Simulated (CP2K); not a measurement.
**Two attempts at CH3BClFOSi (SMILES F[SiH](Cl)C1BO1)**

Wanted: the energy of CH3BClFOSi, PM3.

Program for the calculation: CP2K 2026.2.

### 1 Starting point

CH3BClFOSi: 9 atoms, total charge 0, spin state singlet. As SMILES, `F[SiH](Cl)C1BO1`. Geometry: relaxed at GFN2-xTB. This is one conformer, not always the lowest.

Bond lengths: F1–Si2 1.613 Å, Si2–Cl3 2.003 Å, Si2–C4 1.879 Å, C4–B5 1.521 Å, C4–O6 1.484 Å, B5–O6 1.309 Å, Si2–H7 1.448 Å, C4–H8 1.090 Å, B5–H9 1.149 Å. Some angles: F1–Si2–Cl3 106.0°, F1–Si2–C4 108.3°, Cl3–Si2–C4 110.2°, Si2–C4–B5 125.9°, Si2–C4–O6 112.9°, B5–C4–O6 51.6°, C4–B5–O6 62.7°, C4–O6–B5 65.6°, F1–Si2–H7 104.6°, Cl3–Si2–H7 112.9°.

### 2 Try one

Input file run.inp:

```
&FORCE_EVAL
 METHOD QUICKSTEP
 &DFT
  CHARGE 0
  MULTIPLICITY 1
  &QS
   METHOD PM3
   EPS_DEFAULT 1.0E-10
   &SE
    &COULOMB
     CUTOFF [angstrom] 50
     RC_RANGE [angstrom] 0
    &END COULOMB
    &EXCHANGE
     CUTOFF [angstrom] 50
     RC_RANGE [angstrom] 0
    &END EXCHANGE
   &END SE
  &END QS
  &POISSON
   PERIODIC NONE
   POISSON_SOLVER ANALYTIC
  &END POISSON
  &SCF
   SCF_GUESS ATOMIC
   EPS_SCF 1.0E-06
   MAX_SCF 100
   ADDED_MOS 4
   &DIAGONALIZATION
    ALGORITHM STANDARD
   &END DIAGONALIZATION
   &MIXING
    METHOD DIRECT_P_MIXING
    ALPHA 0.4
   &END MIXING
  &END SCF
  &PRINT
   &MOMENTS
    PERIODIC F
    REFERENCE COM
    MAX_MOMENT 1
   &END MOMENTS
   &MO ON
    ENERGIES T
    OCCUPATION_NUMBERS T
    NDIGITS 6
    &EACH
     QS_SCF 0
    &END EACH
    ADD_LAST NUMERIC
   &END MO
   &HIRSHFELD OFF
   &END HIRSHFELD
  &END PRINT
 &END DFT
 &SUBSYS
  &CELL
   ABC [angstrom] 15.6 16.2 14.8
   PERIODIC NONE
  &END CELL
  &COORD
   UNIT bohr
   F      1.8157811    -3.6085454    -2.3843430
   Si     1.8805232    -1.4518766    -0.2323796
   Cl     2.7430509    -3.2238161     2.9984284
   C     -1.3531195    -0.0023055    -0.0107903
   B     -1.9331898     2.7349628     0.6470044
   O     -1.6960670     2.1716922    -1.7501887
   H      3.8351803     0.2804354    -1.0504043
   H     -2.9366533    -1.3070858    -0.1837759
   H     -2.3555058     4.4065390     1.9664679
  &END COORD
  &TOPOLOGY
   &CENTER_COORDINATES
   &END CENTER_COORDINATES
  &END TOPOLOGY
 &END SUBSYS
&END FORCE_EVAL

&GLOBAL
 PROJECT_NAME run
 RUN_TYPE SCF
 PRINT_LEVEL MEDIUM
&END GLOBAL
```

Command:

```sh
$ OMP_NUM_THREADS=1 cp2k.psmp -i run.inp -o run.out
```

The log of the run:

```text
*******************************************************************************
 *   ___                                                                       *
 *  /   \                                                                      *
 * [ABORT]                                                                     *
 *  \___/                    invalid value for enumeration:SCF                 *
 *    |                                                                        *
 *  O/|                                                                        *
 * /| |                                                                        *
 * / \                                     input/input_enumeration_types.F:215 *
 *******************************************************************************

 ===== Routine Calling Stack =====

            4 val_create_parsing
            3 section_vals_parse
            2 section_vals_parse
            1 read_input

Program received signal SIGABRT: Process abort signal.

Backtrace for this error:
#0  0x44c30cbaf957 in ???
#1  0x44c32d464cac in __pthread_kill_implementation
#2  0x44c32d40bfb7 in raise
#3  0x44c32d3f5d37 in abort
#4  0x44c30d282d83 in ???
#5  0x44c30d284297 in ???
#6  0x44c30d284497 in ???
#7  0x44c30d3e226f in ???
#8  0x44c30d3f183b in ???
#9  0x44c30d3f367b in ???
#10  0x44c30d3f38f7 in ???
#11  0x44c30ccc9807 in ???
#12  0x44c30d534e8b in ???
#13  0x44c30d539d0b in ???
#14  0x44c30cc50db3 in ???
#15  0x44c30cc4ef13 in ???
#16  0x44c32d3f6573 in __libc_start_call_main
#17  0x44c32d3f6657 in __libc_start_main_impl
#18  0x44c30cc4f06f in ???
#19  0xffffffffffffffff in ???
```

It took 0.35 s on 1 thread of Arm Neoverse N1, shared host; peak memory 0.13 GiB.

### 3 Reading the log

The program refused the input.

The log says `\___/                    invalid value for enumeration:SCF`. What is wrong: unknown run type.

### 4 Try two

Input file molecule.inp:

```
&FORCE_EVAL
 METHOD QS
 &DFT
  ! Quickstep
  &QS
   METHOD PM3
   EPS_DEFAULT 1.0E-10
   &SE
    &COULOMB
     CUTOFF [angstrom] 50
     RC_RANGE [angstrom] 0
    &END
    &EXCHANGE
     CUTOFF [angstrom] 50
     RC_RANGE [angstrom] 0
    &END
   &END
  &END
  &POISSON
   PERIODIC NONE
   POISSON_SOLVER ANALYTIC
  &END
  &SCF
   SCF_GUESS ATOMIC
   EPS_SCF 1.0E-06
   MAX_SCF 100
   ADDED_MOS 4
   &DIAGONALIZATION
    ALGORITHM STANDARD
   &END
   &MIXING
    METHOD DIRECT_P_MIXING
    ALPHA 0.4
   &END
  &END
  &PRINT
   &MOMENTS
    PERIODIC F
    REFERENCE COM
    MAX_MOMENT 1
   &END
   &MO ON
    ENERGIES T
    OCCUPATION_NUMBERS T
    NDIGITS 6
    &EACH
     QS_SCF 0
    &END
    ADD_LAST NUMERIC
   &END
   &HIRSHFELD OFF
   &END
  &END
 &END
 &SUBSYS
  &CELL
   ABC 15.6 16.2 14.8
   PERIODIC NONE
  &END
  &COORD
   UNIT bohr
   F      1.8157811    -3.6085454    -2.3843430
   Si     1.8805232    -1.4518766    -0.2323796
   Cl     2.7430509    -3.2238161     2.9984284
   C     -1.3531195    -0.0023055    -0.0107903
   B     -1.9331898     2.7349628     0.6470044
   O     -1.6960670     2.1716922    -1.7501887
   H      3.8351803     0.2804354    -1.0504043
   H     -2.9366533    -1.3070858    -0.1837759
   H     -2.3555058     4.4065390     1.9664679
  &END
  &TOPOLOGY
   &CENTER_COORDINATES
   &END
  &END
 &END
&END

&GLOBAL
 PROJECT_NAME molecule
 RUN_TYPE ENERGY
 PRINT_LEVEL MEDIUM
&END
```

Command:

```sh
$ OMP_NUM_THREADS=1 cp2k.psmp -i molecule.inp > molecule.out 2>&1
```

The log of the run:

```text
CP2K| version string:                                       CP2K version 2026.2
[...]
 GLOBAL| Method name                                                        CP2K
[...]
 GLOBAL| Run type                                                         ENERGY
[...]
                             - Atoms:                                          9
[...]
                             - Spherical basis functions:                     27
[...]
 Number of electrons:                                                         34
[...]
     1 P_Mix/Diag. 0.40E+00    0.0     0.66016737       -43.5954679259 -4.36E+01
[...]
    17 DIIS/Diag.  0.49E-06    0.0     0.00000081       -49.5647370041 -1.01E-11
  *** SCF run converged in    17 steps ***
  Core-core repulsion energy [eV]:                           2344.91290595616829
  Core Hamiltonian energy [eV]:                             -2187.22138544472637
  Two-electron integral energy [eV]:                        -3012.83320976058258
  Electronic energy [eV]:                                   -3693.63799032501811
  Total energy [eV]:                                        -1348.72508436884914
  Atomic reference energy [eV]:                              1341.83454981796672
  Heat of formation [kcal/mol]:                              -158.89951418755592
[...]
 SE_DIPOLE| Moment [Debye]          0.56365532      -1.43465260       0.15659307
 SE_DIPOLE| Derivative [a.u.]       0.00000000       0.00000000       0.00000000
 ENERGY| Total FORCE_EVAL ( QS ) energy [hartree]            -49.564737004137626
[...]
```

Wall time 0.45 s (1 thread of Arm Neoverse N1, shared host); peak memory 0.14 GiB.

### 5 Results

At PM3:

| quantity | value |
| --- | --- |
| total energy | -49.56474 Eh |
| dipole moment | 1.55 D |
| HOMO energy | -10.29 eV |
| LUMO energy | -0.33 eV |
| HOMO–LUMO gap | 9.96 eV |
| heat of formation | -158.9 kcal/mol |

Mulliken charges run from -0.37 on C4 to +0.94 on Si2.
